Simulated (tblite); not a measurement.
# C6H10GeS: the cost of one run

Computed with tblite 0.8.0 and PySCF 2.14.0, with density-fitted response routines of our own, on a single molecule in the gas phase. Atoms count from 0, in the outputs and in this text.

### Step 1. The starting structure

18 atoms, charge 0, multiplicity 1; geometry from: force field or distance geometry start.

Bonds of the start (Å): C0–C1 1.32, C1–C2 1.42, C2–C3 1.21, C3–C4 1.47, C4–C5 1.52, C4–S6 1.83, S6–Ge7 2.23, C0–H8 1.08, C0–H9 1.09, C1–H10 1.09, C4–H11 1.12, C5–H12 1.11, C5–H13 1.12, C5–H14 1.12, Ge7–H15 1.54, Ge7–H16 1.55, Ge7–H17 1.56.

### Step 2. Geometry optimisation with GFN2-xTB

Job settings and geometry (Å):

```
{"job": {"kind": "relax", "xc": "GFN2-xTB", "basis": "xTB"}, "charge": 0, "multiplicity": 1}
C      3.213400     1.323900     0.053100
C      2.774800     0.143400     0.459700
C      1.413000    -0.248800     0.314200
C      0.247800    -0.554700     0.167000
C     -1.162000    -0.940900     0.012300
C     -1.494100    -2.137400     0.888800
S     -2.232900     0.471500     0.454000
Ge    -1.802600     1.650900    -1.383100
H      4.248400     1.600500     0.180700
H      2.523000     2.030900    -0.408300
H      3.469400    -0.553000     0.931500
H     -1.340600    -1.228500    -1.052400
H     -2.556900    -2.427300     0.762300
H     -0.846800    -3.005100     0.614500
H     -1.326300    -1.881300     1.964600
H     -0.301000     1.991200    -1.437400
H     -2.631900     2.961800    -1.358200
H     -2.203400     0.809100    -2.635000
```

The run is started by

```bash
$ OMP_NUM_THREADS=1 python probes_run.py task.json out
```

The driver reads the jobs from task.json and runs them one after another.

**Question.** How long does this first job take on 1 thread of Arm Neoverse N1, shared host, and how much memory does it need?

About 1.8 s, with a peak of 0.18 GiB.
